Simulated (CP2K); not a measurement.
# [SiF3]− (SMILES F[Si-](F)F): PM6

What is the energy change on altering one bond length of [SiF3]− at PM6? 

The results are computed with CP2K 2026.2.

5 further runs of the same task are left out: 1 that didn't finish, 4 set aside as unsound or not needed.

### 1 The molecule

The species is [SiF3]− (4 atoms), meant as a singlet with charge -1. SMILES: `F[Si-](F)F`. The coordinates come from a GFN2-xTB relaxation.

Bond lengths: Si1–F2 1.693 Å, Si1–F3 1.696 Å, Si1–F4 1.697 Å. Angles: F2–Si1–F3 93.7°, F2–Si1–F4 93.6°, F3–Si1–F4 93.7°.

### 2 The energy at PM6

run.inp reads:

```
&FORCE_EVAL
  METHOD QUICKSTEP
  &DFT
    CHARGE -1
    # Quickstep
    &QS
      METHOD PM6
      EPS_DEFAULT 1.0E-10
      &SE
        &COULOMB
          CUTOFF [angstrom] 50
          RC_RANGE [angstrom] 0
        &END
        &EXCHANGE
          CUTOFF [angstrom] 50
          RC_RANGE [angstrom] 0
        &END
      &END
    &END
    &POISSON
      PERIODIC NONE
      POISSON_SOLVER ANALYTIC
    &END
    # SCF settings
    &SCF
      SCF_GUESS ATOMIC
      EPS_SCF 1.0E-07
      MAX_SCF 30
      &OT
        MINIMIZER DIIS
        PRECONDITIONER FULL_ALL
      &END
      &OUTER_SCF
        EPS_SCF 1.0E-07
        MAX_SCF 8
      &END
    &END
    # extra output
    &PRINT
      &MOMENTS
        PERIODIC F
        REFERENCE COM
        MAX_MOMENT 1
      &END
      &MO_CUBES
        NLUMO 5
        NHOMO -1
        WRITE_CUBE F
      &END
      &HIRSHFELD OFF
      &END
    &END
  &END
  &SUBSYS
    # box in angstrom
    &CELL
      ABC 18.2 18.5 16.9
      PERIODIC NONE
    &END
    &COORD
      Si    -0.004470     0.005770     0.685050
      F      1.428310    -0.030960    -0.216950
      F     -0.687310     1.250250    -0.242810
      F     -0.736530    -1.225060    -0.225300
    &END
    &TOPOLOGY
      &CENTER_COORDINATES
      &END
    &END
  &END
&END

&GLOBAL
  PROJECT run
  RUN_TYPE ENERGY
  PRINT_LEVEL MEDIUM
&END
```

On the command line:

```sh
$ OMP_NUM_THREADS=1 cp2k.psmp -i run.inp > run.out 2>&1
```

The program printed, shortened:

```text
CP2K| version string:                                       CP2K version 2026.2
[...]
 GLOBAL| Method name                                                        CP2K
[...]
 GLOBAL| Run type                                                         ENERGY
[...]
                             - Atoms:                                          4
[...]
                             - Spherical basis functions:                     21
[...]
 Number of electrons:                                                         26
[...]
     1 OT DIIS     0.15E+00    0.0     0.20084634       -52.9918288911 -5.30E+01
[...]
     2 OT DIIS     0.15E+00    0.0     0.00000010       -54.8264220823 -7.46E-13
  *** SCF run converged in     2 steps ***
  Core-core repulsion energy [eV]:                           1256.58560117279035
  Core Hamiltonian energy [eV]:                             -2572.78787623664721
  Two-electron integral energy [eV]:                         -351.40108339606343
  Electronic energy [eV]:                                   -2748.48841793467909
  Total energy [eV]:                                        -1491.90281676188852
  Atomic reference energy [eV]:                              1480.05869797865284
  Heat of formation [kcal/mol]:                              -273.13188936769171
[...]
 SE_DIPOLE| Moment [Debye]         -0.00421596      -0.00803972      -0.45045712
 SE_DIPOLE| Derivative [a.u.]       0.00000000       0.00000000       0.00000000
 *** WARNING in qs_scf_post_se.F:140 :: Printing of MO cube files not ***
 *** implemented for Semi-Empirical method.                           ***
 ENERGY| Total FORCE_EVAL ( QS ) energy [hartree]            -54.826422082257693
[...]
```

Wall time 0.38 s (1 thread of Arm Neoverse V2, shared host).

### 3 The distorted shape, same level

gas.inp reads:

```
&GLOBAL
   PROJECT gas
   RUN_TYPE ENERGY
   PRINT_LEVEL MEDIUM
&END GLOBAL

&FORCE_EVAL
   METHOD QS
   &DFT
      CHARGE -1
      &QS
         METHOD PM6
         EPS_DEFAULT 1.0E-10
         &SE
            &COULOMB
               CUTOFF [angstrom] 50
               RC_RANGE [angstrom] 0
            &END COULOMB
            &EXCHANGE
               CUTOFF [angstrom] 50
               RC_RANGE [angstrom] 0
            &END EXCHANGE
         &END SE
      &END QS
      &POISSON
         PERIODIC NONE
         POISSON_SOLVER ANALYTIC
      &END POISSON
      # self-consistent field
      &SCF
         SCF_GUESS ATOMIC
         EPS_SCF 1.0E-07
         MAX_SCF 30
         &OT
            MINIMIZER DIIS
            PRECONDITIONER FULL_ALL
         &END OT
         &OUTER_SCF
            EPS_SCF 1.0E-07
            MAX_SCF 8
         &END OUTER_SCF
      &END SCF
      &PRINT
         &MOMENTS
            PERIODIC F
            REFERENCE COM
            MAX_MOMENT 1
         &END MOMENTS
         &MO_CUBES
            NLUMO 5
            NHOMO -1
            WRITE_CUBE F
         &END MO_CUBES
         &HIRSHFELD OFF
         &END HIRSHFELD
      &END PRINT
   &END DFT
   &SUBSYS
      &CELL
         ABC 18 18.5 16.9
         PERIODIC NONE
      &END CELL
      &COORD
         Si     0.138821     0.002097     0.594842
         F      1.428310    -0.030960    -0.216950
         F     -0.544019     1.246577    -0.333018
         F     -0.593239    -1.228733    -0.315508
      &END COORD
      &TOPOLOGY
         &CENTER_COORDINATES
         &END CENTER_COORDINATES
      &END TOPOLOGY
   &END SUBSYS
&END FORCE_EVAL
```

On the command line:

```sh
$ OMP_NUM_THREADS=1 cp2k.psmp gas.inp > gas.out
```

The program printed, shortened:

```text
CP2K| version string:                                       CP2K version 2026.2
[...]
 GLOBAL| Method name                                                        CP2K
[...]
 GLOBAL| Run type                                                         ENERGY
[...]
                             - Atoms:                                          4
[...]
                             - Spherical basis functions:                     21
[...]
 Number of electrons:                                                         26
[...]
     1 OT DIIS     0.15E+00    0.0     0.20553445       -52.8649342829 -5.29E+01
[...]
     3 OT DIIS     0.15E+00    0.0     0.00000005       -54.8199419458 -1.34E-12
  *** SCF run converged in     3 steps ***
  Core-core repulsion energy [eV]:                           1288.28569699825402
  Core Hamiltonian energy [eV]:                             -2568.80973574578684
  Two-electron integral energy [eV]:                         -422.40488906868649
  Electronic energy [eV]:                                   -2780.01218028013000
  Total energy [eV]:                                        -1491.72648328187574
  Atomic reference energy [eV]:                              1480.05869797865284
  Heat of formation [kcal/mol]:                              -269.06554239531511
[...]
 SE_DIPOLE| Moment [Debye]         -0.43373506       0.00498198       0.07345489
 SE_DIPOLE| Derivative [a.u.]       0.00000000       0.00000000       0.00000000
 *** WARNING in qs_scf_post_se.F:140 :: Printing of MO cube files not ***
 *** implemented for Semi-Empirical method.                           ***
 ENERGY| Total FORCE_EVAL ( QS ) energy [hartree]            -54.819941945821327
[...]
```

Wall time 0.4 s (1 thread of Arm Neoverse V2, shared host).

### 4 Results

Level: PM6.

| quantity | value |
| --- | --- |
| first shape: total energy | -54.82642 Eh |
| first shape: heat of formation | -273.1 kcal/mol |
| distorted shape: total energy | -54.81994 Eh |
| distorted shape: heat of formation | -269.1 kcal/mol |
| energy change with the Si1–F2 bond shortened from 1.693 to 1.524 Å | 0.176 eV |

With the Si1–F2 bond shortened from 1.693 to 1.524 Å the energy rises by 0.18 eV (4.1 kcal/mol). The first shape isn't relaxed at this level, so the change isn't measured from a minimum.
